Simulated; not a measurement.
# Na3Nb2O: from a guess to a relaxed structure, part 4 of 4

The task: take a trial cell of Na3Nb2O to zero force and stress.

DFT PBE, scalar-relativistic, plane waves, PAW.

## 5. Final relaxation

The end of the coarse run is made exact in the group found at a tolerance of 0.06 Å and reduced to its primitive cell.

File input.yaml:

```yaml
crystal:
  lattice:
    - [2.302666921, -9.409603885, 0.0]
    - [2.302666921, 9.409603885, 0.0]
    - [0.0, 0.0, 2.8563807548]
  atoms:
    - { symbol: Na, position: [0.5, 0.5, 0.0] }
    - { symbol: Na, position: [0.907973912, 0.092026088, 0.5] }
    - { symbol: Na, position: [0.092026088, 0.907973912, 0.5] }
    - { symbol: Nb, position: [0.7237718278, 0.2762281722, 0.5] }
    - { symbol: Nb, position: [0.2762281722, 0.7237718278, 0.5] }
    - { symbol: O, position: [0.0, 0.0, 0.0] }
basis:
  ecutwfc: 420
kpoints:
  mp_grid: { grid: [8, 8, 14] }
hamiltonian:
  xc: pbe
scf:
  occupations: { method: gaussian, width: 0.1 }
output:
  forces: true
  stress: true
  eigenvalues: true
relax:
  adjacent_minimum: "off"
  f_tol: 0.01
  max_steps: 80
  cell: { stress_tol: 0.05 }
```

Run with:

```sh
$ dft run input.yaml --threads 1 --pin off --max-ram 2560MiB --backend cpu --events-out ev --progress --plain --runs-dir out
```

What it wrote:

```text
Warning: RAYON_NUM_THREADS=1 ignored (pool sized by the plan → 1); use --threads N
basis.fft_grid_basis auto: the FFT boxes are laid along the combinations [[1, 1, 0], [0, 1, 0], [0, 0, 1]] of the cell's own vectors, 4.605, 9.687 and 2.856 Å long. The dense box has 32×72×20 points. Along the cell's own vectors, as sized, it would have 72×72×20, 2.25 times as many. Of the 8 symmetry operations that the crystal satisfies within crystal.symmetry.tolerance (time reversal apart; of a slab, those that keep its plane) the dense box along the cell's own vectors carries 8, and the one as laid loses 4 of those. basis.fft_grid_basis: typed keeps the cell's own vectors: state it where this run's energies or levels are differenced outside the engine with another run's, or held beside a run that keeps those vectors.
Engine: dft, x86_64-unknown-linux-gnu
Pseudopotentials: kind: paw
Pseudopotential: Na, paw, valence charge 9, recommended cutoff 420 eV (normal), Na.paw
Pseudopotential: Nb, paw, valence charge 13, recommended cutoff 420 eV (normal), Nb.paw
Pseudopotential: O, paw, valence charge 6, recommended cutoff 420 eV (normal), O.paw
Functional definition: PBE
  parameter kappa = 0.804
  parameter beta = 0.06672455060314922
  exchange = pbe_x(kappa = kappa, mu = beta*pi^2/3)
  correlation = pbe_c(beta = beta)
Crystal: 6 atoms, lattice volume = 123.779 Å³
Basis set: ecut = 420 eV, 2409 PW (Γ), FFT grids on a1+a2, a2, a3, exchange–correlation on 64×144×40 points (8 copies of the dense FFT grid, shifted against one another)
Bands: 36, of which v1, the nominal top of the filled ones, is band 30 counted from 1 (29 counted from 0)
Symmetry: 8 space group operations
Space group: Cmmm (ITA 65), of the structure as read, at distance tolerance 5.0e-5 Å
k-points: 168 of 896
Non-local potential: Na, projectors of the file, l = 0: 3, l = 1: 2, l = 2: 1
Non-local potential: Nb, projectors of the file, l = 0: 3, l = 1: 2, l = 2: 2, l = 3: 1
Non-local potential: O, projectors of the file, l = 0: 2, l = 1: 2, l = 2: 1
PAW form: soft (Blöchl's): semilocal exchange-correlation on the pseudo side does not see the compensation charge
PAW one-centre angular grid: Na, 110 points (default); XC on 64 Gauss nodes
PAW one-centre angular grid: Nb, 590 points (default); XC on 64 Gauss nodes
PAW one-centre angular grid: O, 110 points (default); XC on 64 Gauss nodes
Initial density: superposition of atomic densities (neutral atoms: chi_scale 0, normalization atom), corrected by the library's trained network
Initial wavefunctions: pseudopotential atomic-orbital guess
Functional: x = pbe(κ = 0.804, μ = 0.2195149727645171), c = pbe(β = 0.06672455060314922)
SCF iter   1: F=—  HF=-14127.945901 eV  |F-HF|=—  |Δ(HF+E_count)|=         —  Δρ=1.54e-2  dr2=2.27e-1  ethr=1.77e-3  ⟨swp⟩=5.7  Hψ=22606  notcnv=0
preconditioner: auto → LDOS  [metal: Δε(μ)=0.004 eV  Ē_g=3.569 eV  σ=0.100 eV  W_gap=0.02  n_scr=24 (ndim 8)  ℏωp=13.8 eV  f_vac=0.010  D(μ)=4.64/eV (n_scr^D=28)  β→1.0]
SCF iter   2: F=—  HF=-14127.920066 eV  |F-HF|=—  |Δ(HF+E_count)|=   2.58e-2  Δρ=6.32e-3  dr2=1.05e-1  ethr=3.84e-4  ⟨swp⟩=2.0  Hψ=8087  notcnv=0  defer=129
preconditioner: auto → Kerker (q_TF=auto, 2.411 Å⁻¹)  [metal: Δε(μ)=0.004 eV  Ē_g=3.557 eV  σ=0.100 eV  W_gap=0.02  n_scr=24 (ndim 8)  ℏωp=13.8 eV  f_vac=0.007  D(μ)=4.91/eV (n_scr^D=38)  β→0.5]
SCF iter   3: F=—  HF=-14127.973905 eV  |F-HF|=—  |Δ(HF+E_count)|=   5.38e-2  Δρ=1.98e-2  dr2=8.11e-1  ethr=1.78e-4  ⟨swp⟩=2.0  Hψ=8033  notcnv=0  defer=137  recentre
SCF iter   4: F=—  HF=-14127.924124 eV  |F-HF|=—  |Δ(HF+E_count)|=   4.98e-2  Δρ=2.10e-3  dr2=6.81e-3  ethr=1.78e-4  ⟨swp⟩=2.0  Hψ=8718  notcnv=0  defer=29
SCF iter   5: F=—  HF=-14127.926358 eV  |F-HF|=—  |Δ(HF+E_count)|=   2.23e-3  Δρ=3.39e-3  dr2=2.53e-2  ethr=1.15e-5  ⟨swp⟩=2.0  Hψ=6904  notcnv=0  defer=29
SCF iter   6: F=—  HF=-14127.925641 eV  |F-HF|=—  |Δ(HF+E_count)|=   7.17e-4  Δρ=5.93e-4  dr2=8.46e-4  ethr=1.15e-5  ⟨swp⟩=1.1  Hψ=5858  notcnv=0  defer=29
SCF iter   7: F=—  HF=-14127.925619 eV  |F-HF|=—  |Δ(HF+E_count)|=   2.25e-5  Δρ=5.21e-5  dr2=9.70e-6  ethr=1.43e-6  ⟨swp⟩=1.0  Hψ=5847  notcnv=0  defer=29
SCF iter   8: F=—  HF=-14127.925472 eV  |F-HF|=—  |Δ(HF+E_count)|=   1.47e-4  Δρ=1.01e-4  dr2=3.07e-5  ethr=1.64e-8  ⟨swp⟩=2.0  Hψ=8539  notcnv=0  defer=29
SCF iter   9: F=—  HF=-14127.925471 eV  |F-HF|=—  |Δ(HF+E_count)|=   7.70e-7  Δρ=8.63e-5  dr2=2.00e-5  ethr=1.64e-8  ⟨swp⟩=1.0  Hψ=5850  notcnv=0  defer=29
SCF iter  10: F=—  HF=-14127.925470 eV  |F-HF|=—  |Δ(HF+E_count)|=   6.72e-7  Δρ=1.87e-5  dr2=1.04e-6  ethr=1.64e-8  ⟨swp⟩=1.0  Hψ=5848  notcnv=0  defer=29
SCF iter  11: F=-14127.925470 eV  HF=-14127.925470 eV  |F-HF|=3.41e-9  |Δ(HF+E_count)|=   3.63e-8  Δρ=1.86e-6  dr2=6.98e-9  ethr=1.69e-10  ⟨swp⟩=7.0  Hψ=22202  notcnv=0
SCF 1 converged in 11 iterations: F = -14127.925470 eV  dr2 = 6.98e-9
relax step   1: F+E_penalty+E_count = -14127.92547002 eV  Δ(F+E_penalty+E_count) = +0.000e0 eV  max|allowed force component| = 5.568e-2 eV/Å  Δτ_max = 0.0000 Å  P = -0.168 GPa  Ω = 123.779 Å³  (11 SCF iters, dr2 threshold 1.00e-7 eV, accepted)
Crystal: 6 atoms, lattice volume = 121.875 Å³
Basis set: ecut = 420 eV, 2365 PW (Γ), FFT grids on a1+a2, a2, a3, exchange–correlation on 64×144×40 points (8 copies of the dense FFT grid, shifted against one another)
Initial density: handed on by an earlier stage of this run
Initial wavefunctions: those handed on with the density
iter 1 solved again at ethr=2.05e-4 eV; its pass at ethr=3.10e-3 eV (dr2=1.21e-1 eV) is discarded
SCF iter   1: F=—  HF=-14127.931601 eV  |F-HF|=—  |Δ(HF+E_count)|=         —  Δρ=6.83e-3  dr2=1.21e-1  ethr=2.05e-4  ⟨swp⟩=1.0  Hψ=26285  notcnv=0
preconditioner: auto → Kerker (q_TF=auto, 2.418 Å⁻¹)  [metal: Δε(μ)=0.001 eV  Ē_g=3.542 eV  σ=0.100 eV  W_gap=0.01  n_scr=24 (ndim 8)  ℏωp=13.9 eV  f_vac=0.008  D(μ)=4.62/eV (n_scr^D=36)]
SCF iter   2: F=—  HF=-14127.927869 eV  |F-HF|=—  |Δ(HF+E_count)|=   3.73e-3  Δρ=2.10e-3  dr2=1.21e-2  ethr=2.05e-4  ⟨swp⟩=1.0  Hψ=6048  notcnv=0
SCF iter   3: F=—  HF=-14127.927239 eV  |F-HF|=—  |Δ(HF+E_count)|=   6.30e-4  Δρ=1.09e-3  dr2=3.26e-3  ethr=2.05e-5  ⟨swp⟩=1.0  Hψ=6048  notcnv=0
SCF iter   4: F=—  HF=-14127.926960 eV  |F-HF|=—  |Δ(HF+E_count)|=   2.80e-4  Δρ=1.36e-4  dr2=8.48e-5  ethr=5.53e-6  ⟨swp⟩=1.0  Hψ=6048  notcnv=0
SCF iter   5: F=—  HF=-14127.926861 eV  |F-HF|=—  |Δ(HF+E_count)|=   9.88e-5  Δρ=3.97e-5  dr2=1.17e-5  ethr=1.44e-7  ⟨swp⟩=1.9  Hψ=6453  notcnv=0
SCF iter   6: F=—  HF=-14127.926860 eV  |F-HF|=—  |Δ(HF+E_count)|=   1.36e-6  Δρ=2.24e-5  dr2=1.46e-6  ethr=1.99e-8  ⟨swp⟩=2.0  Hψ=7111  notcnv=0
SCF iter   7: F=-14127.926859 eV  HF=-14127.926859 eV  |F-HF|=2.08e-7  |Δ(HF+E_count)|=   3.84e-7  Δρ=1.04e-5  dr2=2.62e-7  ethr=1.02e-9  ⟨swp⟩=5.0  Hψ=19688  notcnv=0
the search or the solves at the SCF's close seem to have found levels that the self-consistency loop had missed (the run counts 1). By its estimate they hold under 1e-12 electrons; where the run keeps them, the occupations were computed again with them
SCF 2 converged in 7 iterations: F = -14127.926859 eV  dr2 = 2.62e-7
relax step   2: F+E_penalty+E_count = -14127.92685894 eV  Δ(F+E_penalty+E_count) = -1.389e-3 eV  max|allowed force component| = 1.299e-1 eV/Å  Δτ_max = 0.0249 Å  P = +0.137 GPa  Ω = 121.875 Å³  energy of the carried Pulay correction = +1.258e-3 eV  (7 SCF iters, dr2 threshold 6.00e-7 eV, accepted)
Crystal: 6 atoms, lattice volume = 123.065 Å³
Basis set: ecut = 420 eV, 2389 PW (Γ), FFT grids on a1+a2, a2, a3, exchange–correlation on 64×144×40 points (8 copies of the dense FFT grid, shifted against one another)
iter 1 solved again at ethr=1.68e-4 eV; its pass at ethr=3.10e-3 eV (dr2=9.92e-2 eV) is discarded
SCF iter   1: F=—  HF=-14127.933297 eV  |F-HF|=—  |Δ(HF+E_count)|=         —  Δρ=6.13e-3  dr2=9.94e-2  ethr=1.68e-4  ⟨swp⟩=1.0  Hψ=25642  notcnv=0
preconditioner: auto → Kerker (q_TF=auto, 2.414 Å⁻¹)  [metal: Δε(μ)=0.010 eV  Ē_g=3.588 eV  σ=0.100 eV  W_gap=0.06  n_scr=24 (ndim 8)  ℏωp=13.8 eV  f_vac=0.010  D(μ)=4.76/eV (n_scr^D=36)]
SCF iter   2: F=—  HF=-14127.930143 eV  |F-HF|=—  |Δ(HF+E_count)|=   3.15e-3  Δρ=1.61e-3  dr2=8.98e-3  ethr=1.68e-4  ⟨swp⟩=1.0  Hψ=6048  notcnv=0
SCF iter   3: F=—  HF=-14127.929745 eV  |F-HF|=—  |Δ(HF+E_count)|=   3.98e-4  Δρ=9.03e-4  dr2=2.25e-3  ethr=1.52e-5  ⟨swp⟩=1.0  Hψ=6048  notcnv=0
SCF iter   4: F=—  HF=-14127.929536 eV  |F-HF|=—  |Δ(HF+E_count)|=   2.09e-4  Δρ=1.13e-4  dr2=7.28e-5  ethr=3.81e-6  ⟨swp⟩=1.0  Hψ=6049  notcnv=0
SCF iter   5: F=—  HF=-14127.929402 eV  |F-HF|=—  |Δ(HF+E_count)|=   1.35e-4  Δρ=5.19e-5  dr2=6.44e-6  ethr=1.23e-7  ⟨swp⟩=2.0  Hψ=6667  notcnv=0
SCF iter   6: F=—  HF=-14127.929401 eV  |F-HF|=—  |Δ(HF+E_count)|=   1.18e-6  Δρ=2.20e-5  dr2=1.08e-6  ethr=1.02e-9  ⟨swp⟩=5.9  Hψ=22926  notcnv=0
SCF iter   7: F=-14127.929400 eV  HF=-14127.929400 eV  |F-HF|=1.53e-7  |Δ(HF+E_count)|=   3.30e-7  Δρ=1.02e-5  dr2=2.38e-7  ethr=1.02e-9  ⟨swp⟩=4.3  Hψ=18331  notcnv=0
SCF 3 converged in 7 iterations: F = -14127.929400 eV  dr2 = 2.38e-7
relax step   3: F+E_penalty+E_count = -14127.92940004 eV  Δ(F+E_penalty+E_count) = -2.541e-3 eV  max|allowed force component| = 1.060e-2 eV/Å  Δτ_max = 0.0151 Å  P = -0.053 GPa  Ω = 123.065 Å³  energy of the carried Pulay correction = +4.698e-4 eV  (7 SCF iters, dr2 threshold 6.00e-7 eV, accepted)
[... 11 lines left out ...]
relax step   4: F+E_penalty+E_count = -14127.92972855 eV  Δ(F+E_penalty+E_count) = -3.285e-4 eV  max|allowed force component| = 4.866e-2 eV/Å  Δτ_max = 0.0081 Å  P = -0.129 GPa  Ω = 123.431 Å³  energy of the carried Pulay correction = +2.285e-4 eV  (7 SCF iters, dr2 threshold 4.11e-7 eV, accepted)
[... 11 lines left out ...]
relax step   5: F+E_penalty+E_count = -14127.93011001 eV  Δ(F+E_penalty+E_count) = -3.815e-4 eV  max|allowed force component| = 2.693e-2 eV/Å  Δτ_max = 0.0010 Å  P = -0.076 GPa  Ω = 123.327 Å³  energy of the carried Pulay correction = +2.975e-4 eV  (6 SCF iters, dr2 threshold 3.09e-7 eV, accepted)
[... 11 lines left out ...]
relax step   6: F+E_penalty+E_count = -14127.93037973 eV  Δ(F+E_penalty+E_count) = -2.697e-4 eV  max|allowed force component| = 1.375e-3 eV/Å  Δτ_max = 0.0010 Å  P = +0.027 GPa  Ω = 123.188 Å³  energy of the carried Pulay correction = +3.886e-4 eV  (6 SCF iters, dr2 threshold 1.28e-7 eV, accepted)
Initial wavefunctions: pseudopotential atomic-orbital guess (no wavefunctions were taken with the density)
iter 1 solved again at ethr=2.41e-7 eV; its pass at ethr=3.10e-3 eV (dr2=1.42e-4 eV) is discarded
SCF iter   1: F=—  HF=-14127.930091 eV  |F-HF|=—  |Δ(HF+E_count)|=         —  Δρ=8.79e-5  dr2=3.38e-7  ethr=2.41e-7  ⟨swp⟩=2.8  Hψ=35556  notcnv=0
preconditioner: auto → Kerker (q_TF=auto, 2.413 Å⁻¹)  [metal: Δε(μ)=0.024 eV  Ē_g=3.569 eV  σ=0.100 eV  W_gap=0.13  n_scr=24 (ndim 8)  ℏωp=13.8 eV  f_vac=0.010  D(μ)=4.54/eV (n_scr^D=28)]
SCF iter   2: F=—  HF=-14127.930039 eV  |F-HF|=—  |Δ(HF+E_count)|=   5.17e-5  Δρ=4.46e-5  dr2=8.98e-8  ethr=5.73e-10  ⟨swp⟩=2.0  Hψ=10715  notcnv=0
SCF iter   3: F=—  HF=-14127.930068 eV  |F-HF|=—  |Δ(HF+E_count)|=   2.89e-5  Δρ=3.76e-6  dr2=8.74e-9  ethr=1.52e-10  ⟨swp⟩=2.0  Hψ=9887  notcnv=0
SCF iter   4: F=—  HF=-14127.930068 eV  |F-HF|=—  |Δ(HF+E_count)|=   1.07e-7  Δρ=1.21e-6  dr2=1.41e-9  ethr=1.48e-11  ⟨swp⟩=2.0  Hψ=9885  notcnv=0
SCF iter   5: F=—  HF=-14127.930068 eV  |F-HF|=—  |Δ(HF+E_count)|=   6.28e-9  Δρ=4.42e-7  dr2=5.53e-10  ethr=2.39e-12  ⟨swp⟩=2.0  Hψ=8074  notcnv=0
SCF iter   6: F=—  HF=-14127.930068 eV  |F-HF|=—  |Δ(HF+E_count)|=  8.15e-10  Δρ=2.03e-7  dr2=2.48e-10  ethr=1.00e-12  ⟨swp⟩=2.0  Hψ=7034  notcnv=0
SCF iter   7: F=-14127.930068 eV  HF=-14127.930068 eV  |F-HF|=3.64e-12  |Δ(HF+E_count)|=  2.91e-11  Δρ=1.39e-7  dr2=1.24e-11  ethr=1.00e-12  ⟨swp⟩=3.1  Hψ=18858  notcnv=0
SCF 7 converged in 7 iterations: F = -14127.930068 eV  dr2 = 1.24e-11
relax step   7: F+E_penalty+E_count = -14127.93006808 eV  Δ(F+E_penalty+E_count) = +3.116e-4 eV  max|allowed force component| = 1.102e-3 eV/Å  Δτ_max = 0.0000 Å  P = +0.022 GPa  Ω = 123.188 Å³  stress off target by 4.40e-2 GPa  SCF on the basis re-selected at this cell (its energy is not comparable with the rows above)  (7 SCF iters)
basis re-selected at this cell: Δ(F+E_penalty+E_count) = +3.116e-4 eV, ΔP = -0.004 GPa vs the last step (what re-selecting the basis moved, of the pressure what is left beyond the Pulay correction that the steps carried, after the strain that the cell walked since its last selection, with what the two solves' SCF thresholds leave and, on support functions, any second-order correction that the steps lacked; it is no measure of the basis error at this ecutwfc). This SCF's stress stands 4.40e-2 GPa from its target on what of the cell is left free (relax.cell.stress_tol is 5.00e-2 GPa) and its largest allowed force component is 1.10e-3 eV/Å (relax.f_tol is 1.00e-2 eV/Å): within both
SCF converged after 7 iterations
Free energy (F): -14127.930068 eV
Harris-Foulkes:  -14127.930068 eV  (|F-HF|=3.64e-12)
Internal energy: -14127.907352 eV  (E = F + TS)
E sigma→0 (E₀):  -14127.918710 eV
Entropy (-TS):   -0.022716 eV (-3.786 meV/atom)
Fermi energy:    6.958434 eV
--- Per-component energies (eV) ---
  E_band       = -958.242282
  E_kinetic    = 1324.603867
  E_local      = -6484.181579  (includes V_loc(G=0)·N_el)
  E_nonlocal   = 639.687168
  E_hartree    = 2299.758124
  E_xc         = -539.358487
  E_vxc        = -667.029517  (∫ρ·V_xc dr)
  E_paw        = -7094.936451  (= ΣΔE_a)
  E_vpaw       = -370.840643  (= ΣTr[D̂ρ^β])
  E_aug_tail   = 0.002269  (compensation charges beyond the density's cutoff)
  E_ewald      = -4273.482264
  E_smearing   = -0.022716  (= −TS)
  E_closure    = -0.000000  (closes the sum)
  Σ components = -14127.930068   (vs F -14127.930068, Δ=0.00e0)
--- Forces (eV/Å), atoms counted from 1 ---
  atom   1  Na     0.00000000     0.00000000     0.00000000
  atom   2  Na     0.00000000     0.00110168     0.00000000
  atom   3  Na    -0.00000000    -0.00110168    -0.00000000
  atom   4  Nb    -0.00000000    -0.00108374    -0.00000000
  atom   5  Nb     0.00000000     0.00108374     0.00000000
  atom   6  O      0.00000000     0.00000000     0.00000000
  max |Σ_I F_I| component: 1.97e-31 eV/Å
--- Stress (GPa, compression-positive) ---
        0.017326      -0.000000       0.000000
       -0.000000       0.005939       0.000000
        0.000000       0.000000       0.043970
  P = ⅓ Tr σ = 0.0224 GPa (0.224 kbar)
--- Band table (eV; the first three rows and the last of 168) ---
  k-point 0: bands = ["-47.7824", "-47.3500", "-44.8908", "-44.1074", "-44.1062", "-24.8056", "-23.7827", "-23.6423", "-23.3154", "-23.0126", "-22.6364", "-16.8657", "-16.8267", "-16.6753", "-16.1116", "-16.1087", "-16.0242", "-15.9574", "-15.9332", "-15.9297", "-8.9409", "2.8017", "4.3969", "4.7855", "5.1328", "5.7515", "6.0976", "6.3075", "6.9821", "7.0230", "7.0368", "7.5212", "8.0617", "8.8367", "9.9537", "9.9707"]
  k-point 1: bands = ["-47.7775", "-47.3454", "-44.8899", "-44.1064", "-44.1053", "-24.7996", "-23.7780", "-23.6374", "-23.3628", "-23.0548", "-22.6328", "-16.8644", "-16.8376", "-16.6737", "-16.1103", "-16.1076", "-16.0216", "-15.9560", "-15.9448", "-15.9407", "-8.9219", "2.9488", "4.4491", "4.8984", "5.1626", "5.7895", "6.2661", "6.3068", "6.9120", "7.0359", "7.0766", "7.4070", "7.7513", "8.9309", "9.7272", "9.7932"]
  k-point 2: bands = ["-47.7635", "-47.3323", "-44.8872", "-44.1037", "-44.1026", "-24.7828", "-23.7647", "-23.6237", "-23.4938", "-23.1717", "-22.6227", "-16.8681", "-16.8607", "-16.6691", "-16.1065", "-16.1045", "-16.0175", "-15.9739", "-15.9729", "-15.9507", "-8.8681", "3.3508", "4.5936", "5.2400", "5.2477", "5.8635", "6.1730", "6.6420", "6.6623", "6.7721", "7.1926", "7.3117", "7.7106", "9.1609", "9.2058", "9.4473"]
  k-point 167: bands = ["-47.6806", "-47.2550", "-44.8717", "-44.0881", "-44.0870", "-24.6835", "-24.2197", "-23.8242", "-23.6860", "-23.5423", "-22.5629", "-17.0431", "-16.8392", "-16.6421", "-16.1822", "-16.1534", "-16.0863", "-16.0841", "-15.9513", "-15.9243", "-8.5371", "3.9352", "4.4544", "5.5038", "5.5360", "5.6616", "5.8155", "6.2653", "7.2286", "8.1488", "8.1941", "8.3133", "8.3957", "9.3648", "9.7968", "11.6469"]
--- Relaxed structure (6 steps of the walk, 6 accepted, 1 SCFs on fresh bases) ---
  F+E_penalty+E_count = -14127.93006808 eV   max|allowed force component| = 1.102e-3 eV/Å   (the final SCF, on the basis selected at the relaxed cell)
  cell:  # Å, volume = 123.1883 Å³
    - [2.2832517995837107, -9.394729887487166, 0.0]
    - [2.2832517995837107, 9.394729887487166, 0.0]
    - [0.0, 0.0, 2.871450747854043]
  atoms:
    - { symbol: Na, position: [0.49999999999999994, 0.49999999999999994, 0.0] }
    - { symbol: Na, position: [0.9080128854599505, 0.09198711454004943, 0.5] }
    - { symbol: Na, position: [0.09198711454004943, 0.9080128854599505, 0.5] }
    - { symbol: Nb, position: [0.7230305136166, 0.2769694863833999, 0.5] }
    - { symbol: Nb, position: [0.2769694863833999, 0.7230305136166, 0.5] }
    - { symbol: O, position: [-1.5363057938621415e-20, 1.5363057938621794e-20, 0.0] }
```

Wall time 4.6 min (1 thread of Intel Xeon Platinum 8259CL at 2.50GHz (Skylake/Cascade Lake), shared host); peak memory 0.82 GiB.

Relaxation path:

| step | E - E(step 1) (eV/cell) | largest force component (eV/Å) | pressure (GPa) | volume (Å³) |
| --- | --- | --- | --- | --- |
| 1 | 0.0000 | 0.0557 | -0.17 | 123.78 |
| 2 | -0.0014 | 0.1299 | 0.14 | 121.88 |
| 3 | -0.0039 | 0.0106 | -0.05 | 123.07 |
| 4 | -0.0043 | 0.0487 | -0.13 | 123.43 |
| 5 | -0.0046 | 0.0269 | -0.08 | 123.33 |
| 6 | -0.0049 | 0.0014 | 0.03 | 123.19 |
| 7 | -0.0046 | 0.0011 | 0.02 | 123.19 |

Step 1 is the start. Step 7 repeats the geometry before it on a plane-wave basis chosen anew for that cell, so its energy need not be comparable with the rows above.

Lengths and angles in the start's conventional setting:

|  | before | after | change |
| --- | --- | --- | --- |
| a (Å) | 4.605 | 4.567 | -0.8 % |
| b (Å) | 18.819 | 18.789 | -0.2 % |
| c (Å) | 2.856 | 2.871 | +0.5 % |
| volume (Å³/atom) | 20.63 | 20.53 | -0.5 % |
| shortest distance (Å) | 2.245 | 2.247 | +0.1 % |
| space group (0.01 Å) | Cmmm | Cmmm | same |

The run keeps the 8 symmetry operations of the start, so it could not have lowered the symmetry.

## 6. Outcome

This closing draws on all 4 parts. Changes of volume or cell count from the first structure of part 1.

```
                                                              quantity                                                                       value
                                symmetry at the end (tolerance 0.05 Å)                                                   space group Cmmm (No. 65)
                                                     conventional cell  a = 4.567 Å, b = 18.789 Å, c = 2.871 Å, α = 90.00°, β = 90.00°, γ = 90.00°
                                                                volume                                                               20.53 Å³/atom
energy over the elements (uncorrected; H, N, O, F and Cl as molecules)                                                               +0.14 eV/atom
                                                       gap on the mesh                                                                none (metal)
```

In words: The space group Cmmm (No. 65) is kept, and the volume per atom grows by 27.8 % from the first guess. With a positive formation energy it can't be a ground state. No finished test with a distortion of lower symmetry is shown, so the end may be a saddle point. Some metallic runs here have no spin polarisation while others do, so their energies compare only roughly. Other magnetic orders were not searched.
